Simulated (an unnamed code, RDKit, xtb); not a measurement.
# Isomers of C5H10OSi, a sample narrowed down, part 2 of 2

A sample of isomers of C5H10OSi is drawn. Aim: find which of them has the lowest free energy at 298.15 K, then its properties. The sample is small against all isomers, and the most stable one of this formula need not be in it.

xtb, the unnamed code and PySCF; isolated molecules. The steps go on from the part before.

**6. After refinement**

```
label     spin  r2SCAN-D4/def2-SVP (kcal/mol)  r2SCAN-D4/def2-SVP, relaxed (kcal/mol)  time
c777a  singlet                            0.0                                     0.0  50 s
c338a  singlet                            0.1                                     0.4  67 s
c037b  singlet                            0.8                                     0.5  70 s
```

c777a: Some bond lengths: C1–C2 1.529 Å, C2–C3 1.544 Å, C3–C4 1.508 Å, C4–C5 1.346 Å, C5–O6 1.363 Å, C2–Si7 1.880 Å, O6–Si7 1.694 Å, C1–H8 1.104 Å, C1–H9 1.103 Å, C1–H10 1.102 Å, C2–H11 1.108 Å, C3–H12 1.110 Å, C3–H13 1.106 Å, C4–H14 1.094 Å, C5–H15 1.096 Å, Si7–H16 1.495 Å. Some angles: C1–C2–C3 112.2°, C1–C2–Si7 114.7°, C3–C2–Si7 107.7°, C2–C3–C4 114.7°, C3–C4–C5 125.8°, C4–C5–O6 126.4°, C5–O6–Si7 120.5°, C2–Si7–O6 104.5°, C1–C2–H11 109.2°, C3–C2–H11 107.5°.

c338a: Some bond lengths: C2–C3 1.511 Å, C3–C4 1.347 Å, C4–C5 1.512 Å, C1–O6 1.407 Å, C2–Si7 1.885 Å, C5–Si7 1.897 Å, O6–Si7 1.671 Å, C1–H8 1.107 Å, C1–H9 1.101 Å, C1–H10 1.107 Å, Si7–H11 1.499 Å, C2–H12 1.106 Å, C2–H13 1.105 Å, C3–H14 1.097 Å, C4–H15 1.097 Å, C5–H16 1.106 Å. Some angles: C2–C3–C4 119.2°, C3–C2–Si7 102.4°, C3–C4–C5 119.1°, C4–C5–Si7 102.0°, C1–O6–Si7 123.9°, C2–Si7–C5 96.4°, C2–Si7–O6 108.2°, C5–Si7–O6 113.2°, C2–C3–H14 119.9°, C4–C3–H14 120.9°.

c037b: Some bond lengths: C1–C2 1.528 Å, C2–C3 1.507 Å, C3–C4 1.345 Å, C4–C5 1.509 Å, C2–O6 1.422 Å, C5–Si7 1.876 Å, O6–Si7 1.671 Å, C1–H8 1.102 Å, C1–H9 1.100 Å, C1–H10 1.101 Å, C2–H11 1.110 Å, C3–H12 1.097 Å, C4–H13 1.098 Å, C5–H14 1.104 Å, C5–H15 1.107 Å, Si7–H16 1.489 Å. Some angles: C1–C2–C3 111.4°, C1–C2–O6 109.3°, C3–C2–O6 114.6°, C2–C3–C4 128.1°, C3–C4–C5 126.2°, C4–C5–Si7 107.6°, C2–O6–Si7 123.2°, C5–Si7–O6 104.4°, C1–C2–H11 107.9°, C3–C2–H11 107.2°.

**7. Vibrations and thermal terms**

The lowest few in one piece go on as finalists. In this search the thermal terms come from GFN2-xTB at its own nearest minimum. The first, c777a:

Input file start.xyz:

```xyz
17
c777a
C     -1.077373    -0.224583    -0.396264
C      0.390968    -0.443204    -0.031267
C      0.658909    -0.219809     1.472570
C      2.111926    -0.286746     1.869536
C      3.159670    -0.034571     1.063618
O      3.101749     0.338494    -0.245682
Si     1.607892     0.619445    -0.993457
H     -1.737199    -0.875082     0.203628
H     -1.387263     0.817115    -0.206086
H     -1.277852    -0.442981    -1.457864
H      0.672592    -1.488870    -0.267550
H      0.229540     0.758529     1.774224
H      0.087383    -0.968136     2.053079
H      2.349743    -0.558489     2.902421
H      4.192701    -0.117686     1.419587
H      1.261884     2.070668    -0.890540
H      1.760661     0.244579    -2.426259
```

Command:

```sh
$ xtb start.xyz --gfn 2 --ohess tight
```

What it wrote, shortened:

```text
* xtb version 6.7.1
[...]
          :  # basis functions                  44          :
[...]
          :  # electrons                        40          :
[...]
          :  Hamiltonian                  GFN2-xTB          :
[...]
          :  net charge                          0          :
          :  unpaired electrons                  0          :
[...]
   *** convergence criteria satisfied after 13 iterations ***
[...]
   *** GEOMETRY OPTIMIZATION CONVERGED AFTER 11 ITERATIONS ***
[...]
   *** convergence criteria satisfied after 3 iterations ***
[...]
         ::                     SUMMARY                     ::
         :::::::::::::::::::::::::::::::::::::::::::::::::::::
         :: total energy             -21.630427638043 Eh    ::
         :: gradient norm              0.000272120376 Eh/a0 ::
         :: HOMO-LUMO gap              4.907224265461 eV    ::
         ::.................................................::
         :: SCC energy               -21.914538308243 Eh    ::
         :: -> isotropic ES            0.033160496161 Eh    ::
         :: -> anisotropic ES          0.005172736164 Eh    ::
         :: -> anisotropic XC          0.006931612083 Eh    ::
         :: -> dispersion             -0.012652294009 Eh    ::
         :: repulsion energy           0.284110670200 Eh    ::
         :: add. restraining           0.000000000000 Eh    ::
         :: total charge              -0.000000000000 e     ::
         :::::::::::::::::::::::::::::::::::::::::::::::::::::
[...]
        20        2.0000           -0.3779595             -10.2848 (HOMO)
        21                         -0.1976222              -5.3776 (LUMO)
[...]
molecular dipole:
                 x           y           z       tot (Debye)
 q only:       -0.295       0.080      -0.143
   full:       -0.356      -0.104       0.194       1.065
molecular quadrupole (traceless):
[...]
          | TOTAL ENERGY              -21.630427638053 Eh   |
          | TOTAL ENTHALPY            -21.485435493852 Eh   |
          | TOTAL FREE ENERGY         -21.526419549309 Eh   |
          | GRADIENT NORM               0.000272240914 Eh/α |
[...]
```

**8. Thermal terms of the finalists**

As xtb prints them, at 298.15 K, with its own treatment of low modes:

```
label                SMILES     spin  lowest mode (cm⁻¹)  zero-point (kcal/mol)  G − E (kcal/mol)
c777a  C[C@@H]1CC=CO[SiH2]1  singlet                  89                   85.4              65.3
c338a        CO[SiH]1CC=CC1  singlet                  52                   85.5              64.3
c037b  C[C@@H]1C=CC[SiH2]O1  singlet                  36                   84.9              64.7
```

**9. The final energy**

Each finalist gets a single point at CCSD(T)/def2-SVP + MP2/def2-TZVPP - MP2/def2-SVP.

c777a, CCSD(T)/def2-SVP:

Input file input.yaml:

```yaml
crystal:
  periodic: [false, false, false]
  atoms:
    - {symbol: C, position_ang: [-1.077373, -0.224583, -0.396264]}
    - {symbol: C, position_ang: [0.390968, -0.443204, -0.031267]}
    - {symbol: C, position_ang: [0.658909, -0.219809, 1.472570]}
    - {symbol: C, position_ang: [2.111926, -0.286746, 1.869536]}
    - {symbol: C, position_ang: [3.159670, -0.034571, 1.063618]}
    - {symbol: O, position_ang: [3.101749, 0.338494, -0.245682]}
    - {symbol: Si, position_ang: [1.607892, 0.619445, -0.993457]}
    - {symbol: H, position_ang: [-1.737199, -0.875082, 0.203628]}
    - {symbol: H, position_ang: [-1.387263, 0.817115, -0.206086]}
    - {symbol: H, position_ang: [-1.277852, -0.442981, -1.457864]}
    - {symbol: H, position_ang: [0.672592, -1.488870, -0.267550]}
    - {symbol: H, position_ang: [0.229540, 0.758529, 1.774224]}
    - {symbol: H, position_ang: [0.087383, -0.968136, 2.053079]}
    - {symbol: H, position_ang: [2.349743, -0.558489, 2.902421]}
    - {symbol: H, position_ang: [4.192701, -0.117686, 1.419587]}
    - {symbol: H, position_ang: [1.261884, 2.070668, -0.890540]}
    - {symbol: H, position_ang: [1.760661, 0.244579, -2.426259]}
basis:
  gaussian: {orbitals: def2-SVP}
correlation: {method: ccsd_t, frozen_orbitals: {Si: 5, H: 0, O: 1, C: 1}}
```

Command:

```sh
$ dft run input.yaml --threads 4 --pin off --max-ram 7830MiB --events-out events.jsonl --progress --plain --runs-dir runs
```

What it wrote, shortened:

```text
Warning: RAYON_NUM_THREADS=4 ignored (pool sized by the plan → 4); use --threads N
Functional definition: HF
  name "HF"
[...]
1548 factors; integrals over basis functions are off by at most 1.4e-3 eV
[...]
mean field -15202.58139896 eV, -558.6845617321 hartree, gradient 1.8e-6 eV, S^2 0.000000; 0 other end points of the search recorded, 0 dependent functions left out
11 core orbitals not correlated: weight in the atoms' cores, before any rotation towards them, 1.000 or more for the frozen orbitals, at most 0.000 for the correlated occupied ones
reference -15202.58139896 eV, -558.6845617321 hartree; 20, 20 occupied and 121, 121 virtual orbitals, 1548 factors
second order -26.25386788 eV of doubles, -0.00000000 eV of singles
cycle   1  -27.30654049 eV  change    -1.1e0 eV  update   1.2e-1
[...]
cycle   8  -28.21118454 eV  change    3.4e-5 eV  update   4.7e-5
perturbative correction -0.93637900 eV, -0.0344112936 hartree
Total energy: -15231.72896250 eV, -559.7557149352 hartree
```

It took 56 s on 4 threads of Arm Neoverse N1, shared host; peak memory 1.4 GiB.

**10. c777a at MP2/def2-TZVPP**

input.yaml: that of step 9 with these lines changed.

```diff
@@ -21,3 +21,3 @@
 basis:
-  gaussian: {orbitals: def2-SVP}
-correlation: {method: ccsd_t, frozen_orbitals: {Si: 5, H: 0, O: 1, C: 1}}
+  gaussian: {orbitals: def2-TZVPP}
+correlation: {method: mp2, frozen_orbitals: {Si: 5, H: 0, O: 1, C: 1}}
```

Command:

```sh
$ dft run input.yaml --threads 4 --pin off --max-ram 7830MiB --events-out events.jsonl --progress --plain --runs-dir runs
```

What it wrote:

```text
Warning: RAYON_NUM_THREADS=4 ignored (pool sized by the plan → 4); use --threads N
[... 2 set-up lines as earlier in the session ...]
  exchange = exact_x
  correlation = 0
2169 factors; integrals over basis functions are off by at most 1.0e-3 eV
mean field evaluation 1: about -15207.9136 eV, gradient 4.5e1 eV
mean field evaluation 2: about -15208.3251 eV, gradient 4.5e1 eV
mean field evaluation 4: about -15213.6455 eV, gradient 5.6e0 eV
mean field evaluation 8: about -15213.7417 eV, gradient 3.4e-1 eV
mean field -15213.74216374 eV, -559.0947122728 hartree, gradient 2.2e-6 eV, S^2 0.000000; 0 other end points of the search recorded, 0 dependent functions left out
11 core orbitals not correlated: weight in the atoms' cores, before any rotation towards them, 1.000 or more for the frozen orbitals, at most 0.000 for the correlated occupied ones
reference -15213.74216374 eV, -559.0947122728 hartree; 20, 20 occupied and 337, 337 virtual orbitals, 2169 factors
second order -32.36817647 eV of doubles, -0.00000000 eV of singles
Total energy: -15246.11034021 eV, -560.2842208180 hartree
```

Wall time 17 s (4 threads of Arm Neoverse N1, shared host); peak memory 1.5 GiB.

**11. c338a at CCSD(T)/def2-SVP**

Input file input.yaml:

```yaml
crystal:
  periodic: [false, false, false]
  atoms:
    - {symbol: C, position_ang: [-2.188973, -0.407015, 0.442841]}
    - {symbol: C, position_ang: [1.310430, 1.804348, 1.386145]}
    - {symbol: C, position_ang: [2.515321, 0.901405, 1.262642]}
    - {symbol: C, position_ang: [2.522260, -0.058823, 0.318376]}
    - {symbol: C, position_ang: [1.326231, -0.201955, -0.594752]}
    - {symbol: O, position_ang: [-1.123219, 0.298798, 1.031887]}
    - {symbol: Si, position_ang: [0.101363, 1.032956, 0.162895]}
    - {symbol: H, position_ang: [-1.844169, -1.317509, -0.084301]}
    - {symbol: H, position_ang: [-2.887489, -0.719259, 1.234960]}
    - {symbol: H, position_ang: [-2.749007, 0.215562, -0.281592]}
    - {symbol: H, position_ang: [-0.512117, 1.963359, -0.839386]}
    - {symbol: H, position_ang: [1.562942, 2.855224, 1.151600]}
    - {symbol: H, position_ang: [0.899386, 1.812050, 2.412110]}
    - {symbol: H, position_ang: [3.370212, 1.033773, 1.937693]}
    - {symbol: H, position_ang: [3.382442, -0.730958, 0.205186]}
    - {symbol: H, position_ang: [0.945362, -1.240212, -0.610121]}
    - {symbol: H, position_ang: [1.589045, 0.034361, -1.643379]}
basis:
  gaussian: {orbitals: def2-SVP}
correlation: {method: ccsd_t, frozen_orbitals: {Si: 5, H: 0, O: 1, C: 1}}
```

Command:

```sh
$ dft run input.yaml --threads 4 --pin off --max-ram 7830MiB --events-out events.jsonl --progress --plain --runs-dir runs
```

What it wrote, shortened:

```text
Warning: RAYON_NUM_THREADS=4 ignored (pool sized by the plan → 4); use --threads N
[... 2 set-up lines as earlier in the session ...]
[...]
1547 factors; integrals over basis functions are off by at most 1.2e-3 eV
[...]
mean field -15202.65364377 eV, -558.6872166799 hartree, gradient 1.3e-6 eV, S^2 0.000000; 0 other end points of the search recorded, 0 dependent functions left out
11 core orbitals not correlated: weight in the atoms' cores, before any rotation towards them, 1.000 or more for the frozen orbitals, at most 0.000 for the correlated occupied ones
reference -15202.65364377 eV, -558.6872166799 hartree; 20, 20 occupied and 121, 121 virtual orbitals, 1547 factors
second order -26.13931181 eV of doubles, -0.00000000 eV of singles
cycle   1  -27.22737130 eV  change    -1.1e0 eV  update   1.1e-1
[...]
cycle   8  -28.11186434 eV  change    2.3e-5 eV  update   4.3e-5
perturbative correction -0.91530543 eV, -0.0336368540 hartree
Total energy: -15231.68081354 eV, -559.7539454936 hartree
```

Wall time 56 s (4 threads of Arm Neoverse N1, shared host); peak memory 1.4 GiB.

**12. Free energies and the winner**

Energies in kcal/mol from c338a; G adds the thermal terms to the CCSD(T)/def2-SVP + MP2/def2-TZVPP - MP2/def2-SVP energy. The columns left of the relaxed level are at the tight-binding geometries.

```
label                SMILES     spin  GFN2-xTB  HF/STO-3G  r2SCAN-D4/def2-SVP  r2SCAN-D4/def2-SVP, relaxed  HF/def2-SVP  MP2/def2-SVP  CCSD(T)/def2-SVP + MP2/def2-TZVPP - MP2/def2-SVP    G  share at equilibrium     T1
c338a        CO[SiH]1CC=CC1  singlet       0.0        0.0                 0.0                          0.0          0.0           0.0                                               0.0  0.0                94.1 %  0.011
c037b  C[C@@H]1C=CC[SiH2]O1  singlet     -14.3        4.6                 0.7                          0.1          0.0          -0.5                                               1.3  1.7                 5.5 %  0.011
c777a  C[C@@H]1CC=CO[SiH2]1  singlet     -15.9       -1.1                -0.1                         -0.4          1.7          -1.0                                               2.2  3.2                 0.5 %  0.011
```

Lowest found: c338a, `CO[SiH]1CC=CC1`, a singlet. Some bond lengths: C2–C3 1.511 Å, C3–C4 1.347 Å, C4–C5 1.512 Å, C1–O6 1.407 Å, C2–Si7 1.885 Å, C5–Si7 1.897 Å, O6–Si7 1.671 Å, C1–H8 1.107 Å, C1–H9 1.101 Å, C1–H10 1.107 Å, Si7–H11 1.499 Å, C2–H12 1.106 Å, C2–H13 1.105 Å, C3–H14 1.097 Å, C4–H15 1.097 Å, C5–H16 1.106 Å. Some angles: C2–C3–C4 119.2°, C3–C2–Si7 102.4°, C3–C4–C5 119.1°, C4–C5–Si7 102.0°, C1–O6–Si7 123.9°, C2–Si7–C5 96.4°, C2–Si7–O6 108.2°, C5–Si7–O6 113.2°, C2–C3–H14 119.9°, C4–C3–H14 120.9°.

```xyz
17

C    -2.1890   -0.4070    0.4428
C     1.3104    1.8043    1.3861
C     2.5153    0.9014    1.2626
C     2.5223   -0.0588    0.3184
C     1.3262   -0.2020   -0.5948
O    -1.1232    0.2988    1.0319
Si    0.1014    1.0330    0.1629
H    -1.8442   -1.3175   -0.0843
H    -2.8875   -0.7193    1.2350
H    -2.7490    0.2156   -0.2816
H    -0.5121    1.9634   -0.8394
H     1.5629    2.8552    1.1516
H     0.8994    1.8120    2.4121
H     3.3702    1.0338    1.9377
H     3.3824   -0.7310    0.2052
H     0.9454   -1.2402   -0.6101
H     1.5890    0.0344   -1.6434
```

**13. Summary of results**

What follows sums up all 2 parts.

| quantity | value |
| --- | --- |
| lowest structure found | CO[SiH]1CC=CC1, singlet |
| next finalist | C[C@@H]1C=CC[SiH2]O1, singlet, 1.7 kcal/mol higher in G |
| share at equilibrium, among the finalists | 94.1 % |
| funnel | 38 starts, 37 minima at GFN2-xTB, 10 screening runs, 3 relaxed, 3 ranked |

`CO[SiH]1CC=CC1` comes out lowest. The margin, 1.7 kcal/mol, is modest. Lowest found is not proven lowest: the search is finite, and each finalist counts with one conformer. Only 14 drawn patterns were tried, so whole families of isomers are missing, and the result ranks this sample alone. The lowest isomer need not be the one that is made and kept in a bottle, which depends on barriers.
